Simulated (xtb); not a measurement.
# LaF3 (SMILES [F][La]([F])[F]): GFN0-xTB

Aim: the vertical singlet–triplet gap of LaF3 at GFN0-xTB, from 2 runs. 

Program for the calculation: xtb 6.7.1.

7 further runs of the same task are left out: 4 for a known fault of the program, 3 set aside as unsound or not needed.

### Step 1. The structure to begin with

LaF3: 4 atoms, total charge 0, spin state singlet. As SMILES, `[F][La]([F])[F]`. Geometry: a GFN2-xTB relaxation, a rough one for these elements and not checked as a minimum.

Bond lengths: La1–F2 1.971 Å, La1–F3 1.973 Å, La1–F4 1.972 Å. Angles: F2–La1–F3 119.9°, F2–La1–F4 120.0°, F3–La1–F4 119.9°.

### Step 2. Energy and forces at GFN0-xTB

.CHRG reads:

```
0
```

.UHF reads:

```
0
```

coord reads:

```
$coord angs
     0.0006000    -0.0005300     0.0247900  La
     1.9712800    -0.0231400     0.0035100  F
    -0.9651900     1.7197000    -0.0228900  F
    -1.0067000    -1.6960200    -0.0054100  F
$end
```

On the command line:

```
$ xtb --gfn 0 --json --grad -- coord > run.log
```

Output:

```text
* xtb version 6.7.1
[...]
          :  # basis functions                  22          :
[...]
          :  # electrons                        24          :
[...]
 Zeroth order Hamiltonian       ...        0 min,  0.000 sec ( 15.631%)
[...]
         ::                     SUMMARY                     ::
         :::::::::::::::::::::::::::::::::::::::::::::::::::::
         :: total energy             -13.020602246231 Eh    ::
         :: gradient norm              0.065739522678 Eh/a0 ::
         :: HOMO-LUMO gap              3.289072423240 eV    ::
         ::.................................................::
         :: H0 energy                -12.839652864388 Eh    ::
         :: repulsion energy           0.044749046075 Eh    ::
         :: electrostat energy        -0.225039261991 Eh    ::
         :: -> Gsolv                   0.000000000000 Eh    ::
         ::    -> Gsasa                0.000000000000 Eh    ::
         ::    -> Gshift               0.000000000000 Eh    ::
         :: dispersion energy         -0.000659165928 Eh    ::
         :: short-range corr.          0.000000000000 Eh    ::
         :: add. restraining           0.000000000000 Eh    ::
         :: total charge              -0.000000000000 e     ::
         :::::::::::::::::::::::::::::::::::::::::::::::::::::
[...]
        12        2.0000           -0.4403102             -11.9815 (HOMO)
        13                         -0.3194390              -8.6924 (LUMO)
[...]
     #   Z          covCN         q      C6AA      α(0)
     1  57          1.849     1.124  1207.942   136.001
     2   9          0.616    -0.375    13.291     4.204
     3   9          0.616    -0.375    13.287     4.203
     4   9          0.616    -0.375    13.289     4.203
[...]
     #   Z sym  total        # sym  WBO       # sym  WBO       # sym  WBO
 ---------------------------------------------------------------------------
     1  57      1.974 --     2      0.659     4      0.658     3      0.657
     2   9      0.676 --     1      0.659
     3   9      0.674 --     1      0.657
     4   9      0.675 --     1      0.658
 ---------------------------------------------------------------------------
[...]
          | TOTAL ENERGY              -13.020602246231 Eh   |
          | GRADIENT NORM               0.065739522678 Eh/α |
          | HOMO-LUMO GAP               3.289072423240 eV   |
           -------------------------------------------------
[...]
```

Standard error:

```text
normal termination of xtb
```

Wall time 0.017 s (1 thread of Arm Neoverse V2, shared host).

### Step 3. The triplet

in.coord reads:

```
$coord angs
     0.0006000    -0.0005300     0.0247900  La
     1.9712800    -0.0231400     0.0035100  F
    -0.9651900     1.7197000    -0.0228900  F
    -1.0067000    -1.6960200    -0.0054100  F
$end
```

On the command line:

```
$ xtb in.coord --gfn 0 --grad --uhf 2 --json > in.out
```

Output:

```text
* xtb version 6.7.1
[...]
          :  # basis functions                  22          :
[...]
          :  # electrons                        24          :
[...]
 Zeroth order Hamiltonian       ...        0 min,  0.000 sec ( 25.224%)
[...]
         ::                     SUMMARY                     ::
         :::::::::::::::::::::::::::::::::::::::::::::::::::::
         :: total energy             -12.902170168015 Eh    ::
         :: gradient norm              0.063587029832 Eh/a0 ::
         :: HOMO-LUMO gap              1.629286350275 eV    ::
         ::.................................................::
         :: H0 energy                -12.721220786172 Eh    ::
         :: repulsion energy           0.044749046075 Eh    ::
         :: electrostat energy        -0.225039261991 Eh    ::
         :: -> Gsolv                   0.000000000000 Eh    ::
         ::    -> Gsasa                0.000000000000 Eh    ::
         ::    -> Gshift               0.000000000000 Eh    ::
         :: dispersion energy         -0.000659165928 Eh    ::
         :: short-range corr.          0.000000000000 Eh    ::
         :: add. restraining           0.000000000000 Eh    ::
         :: total charge              -0.000000000000 e     ::
         :::::::::::::::::::::::::::::::::::::::::::::::::::::
[...]
        13        1.0000           -0.3194390              -8.6924 (HOMO)
        14                         -0.2595639              -7.0631 (LUMO)
[...]
     #   Z          covCN         q      C6AA      α(0)
     1  57          1.849     1.124  1207.942   136.001
     2   9          0.616    -0.375    13.291     4.204
     3   9          0.616    -0.375    13.287     4.203
     4   9          0.616    -0.375    13.289     4.203
[...]
     #   Z sym  total        # sym  WBO       # sym  WBO       # sym  WBO
 ---------------------------------------------------------------------------
     1  57      1.898 --     2      0.634     4      0.633     3      0.632
     2   9      0.659 --     1      0.634
     3   9      0.657 --     1      0.632
     4   9      0.658 --     1      0.633
 ---------------------------------------------------------------------------
[...]
          | TOTAL ENERGY              -12.902170168015 Eh   |
          | GRADIENT NORM               0.063587029832 Eh/α |
          | HOMO-LUMO GAP               1.629286350275 eV   |
           -------------------------------------------------
[...]
```

Standard error:

```text
normal termination of xtb
```

Wall time 0.018 s (1 thread of Arm Neoverse V2, shared host).

### Step 4. Outcome

At GFN0-xTB:

```
                                        quantity         value
                           singlet: total energy  -13.02060 Eh
                          singlet: dipole moment        0.43 D
                            singlet: HOMO energy     -11.98 eV
                            singlet: LUMO energy      -8.69 eV
                          singlet: HOMO–LUMO gap       3.29 eV
                      singlet: dispersion energy  -1.73 kJ/mol
               singlet: largest force on an atom    1.977 eV/Å
         singlet: mean polarisability (D4 model)   148.6 bohr³
                           triplet: total energy  -12.90217 Eh
                          triplet: dipole moment        0.21 D
            triplet: HOMO energy (partly filled)      -8.69 eV
                            triplet: LUMO energy      -7.06 eV
                      triplet: dispersion energy  -1.73 kJ/mol
               triplet: largest force on an atom    1.914 eV/Å
         triplet: mean polarisability (D4 model)   148.6 bohr³
vertical energy of the triplet above the singlet      3.223 eV
```

The method runs without spin polarisation, so open shells lack the exchange term that lowers high spin: such gaps come out too high and can have the wrong sign. The largest force (singlet) is 1.98 eV/Å: the shape isn't a stationary point for this species at this level. At this shape the triplet lies 3.22 eV (311 kJ/mol) above the singlet.
